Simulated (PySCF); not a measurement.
# [F2V(mu-O)2VF2]2-: magnetic exchange, part 2 of 2

PySCF 2.14.0. Atoms count from 0. Earlier steps stand in the parts before.

## 5. Magnetic exchange: PBE0/STO-3G in water

Job settings and geometry (Å):

```
{"job": {"kind": "bs", "xc": "PBE0", "basis": "STO-3G", "grid": 1, "solvent": "water", "x2c": false}, "charge": -2, "high_spin_multiplicity": 5, "spin_sites": [[[0], 2], [[1], 2]]}
V     -1.338100     0.000000    -0.000000
V      1.338100     0.000000    -0.000000
O      0.000000     1.200600    -0.000000
O      0.000000    -1.200600     0.000000
F     -2.357500     0.000000     1.519800
F     -2.357500    -0.000000    -1.519800
F      2.357500    -0.000000    -1.519800
F      2.357500     0.000000     1.519800
```

With the program's defaults for keys left out, this is: PBE0/STO-3G high-spin and broken-symmetry single points, IEF-PCM water.

Output:

```text
high-spin state, multiplicity 5
final grid: 46680 points
cycle   1  E = -2409.3108690976  dE = -1.069e+00  |g| = 7.171e-01  |ddm| = 3.334e+00
cycle   2  E = -2406.7820099794  dE =  2.529e+00  |g| = 2.466e+00  |ddm| = 3.023e+00
cycle   3  E = -2409.6835527648  dE = -2.902e+00  |g| = 1.433e-01  |ddm| = 2.287e+00
cycle   4  E = -2409.6914806994  dE = -7.928e-03  |g| = 9.653e-02  |ddm| = 3.201e-01
cycle   5  E = -2409.6986998299  dE = -7.219e-03  |g| = 6.946e-03  |ddm| = 1.554e-01
cycle   6  E = -2409.6988515317  dE = -1.517e-04  |g| = 2.627e-03  |ddm| = 4.181e-02
cycle   7  E = -2409.6988864881  dE = -3.496e-05  |g| = 9.838e-04  |ddm| = 2.505e-02
cycle   8  E = -2409.6988921672  dE = -5.679e-06  |g| = 3.497e-04  |ddm| = 1.155e-02
cycle   9  E = -2409.6988930672  dE = -9.000e-07  |g| = 1.564e-04  |ddm| = 4.580e-03
cycle  10  E = -2409.6988931991  dE = -1.319e-07  |g| = 8.692e-05  |ddm| = 1.673e-03
cycle  11  E = -2409.6988932265  dE = -2.733e-08  |g| = 3.267e-05  |ddm| = 7.277e-04
cycle  12  E = -2409.6988932315  dE = -5.014e-09  |g| = 6.816e-06  |ddm| = 3.661e-04
converged SCF energy = -2409.6988932315

broken-symmetry state, M_S = 0, start: spins of the second site flipped
final grid: 46680 points
cycle   1  E = -2409.7008527278  dE = -1.174e-02  |g| = 1.567e-02  |ddm| = 3.354e-01
cycle   2  E = -2409.7018187573  dE = -9.660e-04  |g| = 8.506e-03  |ddm| = 9.749e-02
cycle   3  E = -2409.7019315129  dE = -1.128e-04  |g| = 1.124e-02  |ddm| = 4.481e-02
cycle   4  E = -2409.7020603637  dE = -1.289e-04  |g| = 1.959e-03  |ddm| = 3.064e-02
cycle   5  E = -2409.7020855395  dE = -2.518e-05  |g| = 1.583e-03  |ddm| = 1.820e-02
cycle   6  E = -2409.7021030015  dE = -1.746e-05  |g| = 8.351e-04  |ddm| = 1.821e-02
cycle   7  E = -2409.7021112922  dE = -8.291e-06  |g| = 2.627e-04  |ddm| = 1.858e-02
cycle   8  E = -2409.7021119678  dE = -6.756e-07  |g| = 5.201e-05  |ddm| = 5.930e-03
cycle   9  E = -2409.7021119895  dE = -2.173e-08  |g| = 1.341e-05  |ddm| = 1.055e-03
cycle  10  E = -2409.7021119903  dE = -7.572e-10  |g| = 2.775e-06  |ddm| = 1.595e-04
converged SCF energy = -2409.7021119903

<S^2> high spin = 6.0195, broken symmetry = 1.8825
E(HS) - E(BS) = 706.44 cm-1
J_noodleman = -176.61 cm-1
J_unprojected = -117.74 cm-1
J_yamaguchi = -170.76 cm-1
```

Run time: 12 s. Hardware: 1 thread of Intel Xeon Platinum 8259CL at 2.50GHz, shared host; peak memory 0.63 GiB.

J and the spin gap of this run are not to be taken as properties: the basis is very small.

## 6. Magnetic exchange: CASSCF and SC-NEVPT2/def2-SVP (4,4) in water

Job settings and geometry (Å):

```
{"job": {"kind": "cas", "xc": "B3LYP", "basis": "def2-SVP", "grid": 1, "active": "magnetic", "zfs": false, "npt": 3, "solvent": "water"}, "charge": -2, "high_spin_multiplicity": 5, "spin_sites": [[[0], 2], [[1], 2]]}
V     -1.338100     0.000000    -0.000000
V      1.338100     0.000000    -0.000000
O      0.000000     1.200600    -0.000000
O      0.000000    -1.200600     0.000000
F     -2.357500     0.000000     1.519800
F     -2.357500    -0.000000    -1.519800
F      2.357500    -0.000000    -1.519800
F      2.357500     0.000000     1.519800
```

With the program's defaults for keys left out, this is: CASSCF and SC-NEVPT2/def2-SVP spin states, IEF-PCM water.

Output:

```text
start orbitals: natural orbitals of the high-spin B3LYP determinant (converged)
active space: 4 electrons in 4 orbitals, 48 closed; orbitals optimised for multiplicities 5 3 1
macro   0  E = -2433.0294436237  dE =  0.000e+00  |g| = 1.205e+00
macro   1  E = -2433.1530328260  dE = -1.236e-01  |g| = 5.069e-01
macro   2  E = -2433.1740887323  dE = -2.106e-02  |g| = 3.107e-01
macro   3  E = -2433.1781308299  dE = -4.042e-03  |g| = 7.811e-02
macro   4  E = -2433.1786810083  dE = -5.502e-04  |g| = 2.799e-02
macro   5  E = -2433.1790233014  dE = -3.423e-04  |g| = 3.359e-02
macro   6  E = -2433.1794471590  dE = -4.239e-04  |g| = 3.705e-02
macro   7  E = -2433.1797089730  dE = -2.618e-04  |g| = 2.454e-02
macro   8  E = -2433.1798069225  dE = -9.795e-05  |g| = 8.097e-03
macro   9  E = -2433.1798209996  dE = -1.408e-05  |g| = 3.291e-03
macro  10  E = -2433.1798224792  dE = -1.480e-06  |g| = 1.132e-03
macro  11  E = -2433.1798226567  dE = -1.775e-07  |g| = 2.621e-04
macro  12  E = -2433.1798226751  dE = -1.838e-08  |g| = 9.850e-05
CASSCF converged, mean energy = -2433.1798226751
2S+1 = 5  root 0  E(CAS) = -2433.17916035  E(NEVPT2) = -2434.80833193  occupations 1.000 1.000 1.000 1.000
2S+1 = 3  root 0  E(CAS) = -2433.18000335  E(NEVPT2) = -2434.81027013  occupations 1.084 1.016 0.984 0.916
2S+1 = 1  root 0  E(CAS) = -2433.18030433  E(NEVPT2) = -2434.81108039  occupations 1.119 1.026 0.974 0.881
```

Wall time 26 s (1 thread of Intel Xeon Platinum 8259CL at 2.50GHz, shared host); peak memory 0.79 GiB.

The solvent's field is frozen at that of the high-spin determinant; only differences between these total energies have meaning.

In short:

```tsv
quantity	value
J (CASSCF)	-46 cm⁻¹
J (NEVPT2)	-106 cm⁻¹
low less high spin (NEVPT2)	-1.7 kcal/mol
diradical index y0	0.97
```

## 7. Magnetic exchange: TPSSh/def2-SVP in water, other SCF options

Job settings and geometry (Å):

```
{"job": {"kind": "bs", "xc": "TPSSh", "basis": "def2-SVP", "grid": 2, "solvent": "water", "scf": {"max_cycle": 87}}, "charge": -2, "high_spin_multiplicity": 5, "spin_sites": [[[0], 2], [[1], 2]]}
V     -2.528608     0.000000    -0.000000
V      2.528608     0.000000    -0.000000
O      0.000000     2.268774    -0.000000
O      0.000000    -2.268774     0.000000
F     -4.454968     0.000000     2.871966
F     -4.454968    -0.000000    -2.871966
F      4.454968    -0.000000    -2.871966
F      4.454968     0.000000     2.871966
```

Method: TPSSh/def2-SVP high-spin and broken-symmetry single points, IEF-PCM water.

Output:

```text
high-spin state, multiplicity 5
final grid: 95416 points
cycle   1  E = -2434.2089027884  dE =  8.286e-01  |g| = 1.950e+00  |ddm| = 2.449e+00
cycle   2  E = -2356.9419125554  dE =  7.727e+01  |g| = 7.833e+00  |ddm| = 1.369e+01
cycle   3  E = -2419.0652711648  dE = -6.212e+01  |g| = 3.725e+00  |ddm| = 1.315e+01
cycle   4  E = -2429.8964787301  dE = -1.083e+01  |g| = 3.358e+00  |ddm| = 3.956e+00
cycle   5  E = -2432.7987805955  dE = -2.902e+00  |g| = 2.234e+00  |ddm| = 3.236e+00
cycle   6  E = -2436.1678539714  dE = -3.369e+00  |g| = 9.416e-01  |ddm| = 2.796e+00
cycle   7  E = -2436.6285829209  dE = -4.607e-01  |g| = 4.300e-01  |ddm| = 7.713e-01
cycle   8  E = -2436.7151247590  dE = -8.654e-02  |g| = 4.603e-01  |ddm| = 1.144e+00
cycle   9  E = -2436.7690495140  dE = -5.392e-02  |g| = 3.228e-01  |ddm| = 1.689e-01
cycle  10  E = -2436.8249293360  dE = -5.588e-02  |g| = 6.216e-02  |ddm| = 4.210e-01
[... 17 cycles left out ...]
cycle  28  E = -2436.8298224451  dE = -1.215e-07  |g| = 8.127e-04  |ddm| = 2.730e-03
cycle  29  E = -2436.8298226963  dE = -2.512e-07  |g| = 8.050e-04  |ddm| = 3.865e-03
cycle  30  E = -2436.8298232191  dE = -5.228e-07  |g| = 3.994e-04  |ddm| = 3.368e-03
cycle  31  E = -2436.8298233096  dE = -9.055e-08  |g| = 1.963e-04  |ddm| = 1.138e-03
cycle  32  E = -2436.8298233070  dE =  2.639e-09  |g| = 2.098e-04  |ddm| = 4.039e-04
cycle  33  E = -2436.8298232868  dE =  2.016e-08  |g| = 2.780e-04  |ddm| = 1.263e-03
cycle  34  E = -2436.8298233367  dE = -4.981e-08  |g| = 8.011e-05  |ddm| = 7.076e-04
cycle  35  E = -2436.8298233277  dE =  8.993e-09  |g| = 1.156e-04  |ddm| = 4.338e-04
cycle  36  E = -2436.8298233402  dE = -1.250e-08  |g| = 3.189e-05  |ddm| = 4.118e-04
cycle  37  E = -2436.8298233379  dE =  2.248e-09  |g| = 7.064e-05  |ddm| = 1.421e-04
converged SCF energy = -2436.8298233379

broken-symmetry state, M_S = 0, start: spins of the second site flipped
final grid: 95416 points
cycle   1  E = -2429.1184970900  dE =  7.424e+00  |g| = 4.112e+00  |ddm| = 2.569e+00
cycle   2  E = -2411.2418387590  dE =  1.788e+01  |g| = 7.997e+00  |ddm| = 9.991e+00
cycle   3  E = -2429.7431129663  dE = -1.850e+01  |g| = 2.385e+00  |ddm| = 6.946e+00
cycle   4  E = -2373.9089856953  dE =  5.583e+01  |g| = 8.282e+00  |ddm| = 8.577e+00
cycle   5  E = -2389.5066705546  dE = -1.560e+01  |g| = 7.111e+00  |ddm| = 2.769e+00
cycle   6  E = -2389.5133299418  dE = -6.659e-03  |g| = 7.107e+00  |ddm| = 9.277e-02
cycle   7  E = -2388.9326035607  dE =  5.807e-01  |g| = 7.124e+00  |ddm| = 1.051e+00
cycle   8  E = -2386.8733111952  dE =  2.059e+00  |g| = 7.147e+00  |ddm| = 1.140e+00
cycle   9  E = -2384.7951562434  dE =  2.078e+00  |g| = 6.963e+00  |ddm| = 1.378e+00
cycle  10  E = -2363.3398622677  dE =  2.146e+01  |g| = 7.501e+00  |ddm| = 3.598e+00
[... 67 cycles left out ...]
cycle  78  E = -2372.9607637233  dE = -1.579e+01  |g| = 5.947e+00  |ddm| = 3.523e+00
cycle  79  E = -2372.4806258513  dE =  4.801e-01  |g| = 5.634e+00  |ddm| = 2.094e+00
cycle  80  E = -2356.4649208124  dE =  1.602e+01  |g| = 6.223e+00  |ddm| = 3.959e+00
cycle  81  E = -2368.2823871869  dE = -1.182e+01  |g| = 5.874e+00  |ddm| = 2.891e+00
cycle  82  E = -2359.7975521069  dE =  8.485e+00  |g| = 6.839e+00  |ddm| = 2.531e+00
cycle  83  E = -2355.9027718765  dE =  3.895e+00  |g| = 6.066e+00  |ddm| = 2.868e+00
cycle  84  E = -2293.8525235049  dE =  6.205e+01  |g| = 4.515e+00  |ddm| = 1.842e+01
cycle  85  E = -2345.8196834957  dE = -5.197e+01  |g| = 5.828e+00  |ddm| = 1.870e+01
cycle  86  E = -2373.3301926064  dE = -2.751e+01  |g| = 5.294e+00  |ddm| = 5.283e+00
cycle  87  E = -2374.2813496405  dE = -9.512e-01  |g| = 5.493e+00  |ddm| = 3.935e-01
SCF not converged, last energy = -2374.2813496405

<S^2> high spin = 8.8268, broken symmetry = 0.0000
E(HS) - E(BS) = -13727803.19 cm-1
J_noodleman = 3431950.80 cm-1
J_unprojected = 2287967.20 cm-1
J_yamaguchi = 1555236.31 cm-1
```

It took 3.1 min on 1 thread of Intel Xeon Platinum 8259CL at 2.50GHz, shared host; peak memory 0.82 GiB.

What is wrong: the input is at fault (coordinates in bohr read as angstrom), so numbers printed on the way are no properties; the log names what stopped the run.

## 8. The levels compared

J for H = −2J S1·S2; the gap is low spin less high spin (projected; unprojected where the broken-symmetry state collapsed; or NEVPT2):

```tsv
step	level	geometry	J (cm⁻¹)	gap (kcal/mol)	time
2	PBE0/def2-SVP in water	one	-89	-1.5	27 s
3	CASSCF and SC-NEVPT2/def2-SVP (4,4) in water	one	-106	-1.7	11 s
4	TPSSh/def2-SVP in water	one	-119	-2.1	50 s
6	CASSCF and SC-NEVPT2/def2-SVP (4,4) in water	one	-106	-1.7	26 s
```

CASSCF times leave out a start SCF that an earlier step had already made.

## 9. Summary of results

The summary covers parts 1 to 2.

| quantity | value |
| --- | --- |
| J (Yamaguchi) (step 2, PBE0/def2-SVP in water) | -89 cm⁻¹ |
| low less high spin, projected (step 2, PBE0/def2-SVP in water) | -1.5 kcal/mol |
| J | -119 (TPSSh/def2-SVP in water) to -89 cm⁻¹ (PBE0/def2-SVP in water) |
| runs | 1 failed, 0 ended on unsound input |

In words: Step 5 is set aside for J and the spin gap: the basis is very small. The levels with a meaningful J put the low-spin state lower (antiferromagnetic coupling), from -119 to -89 cm⁻¹.
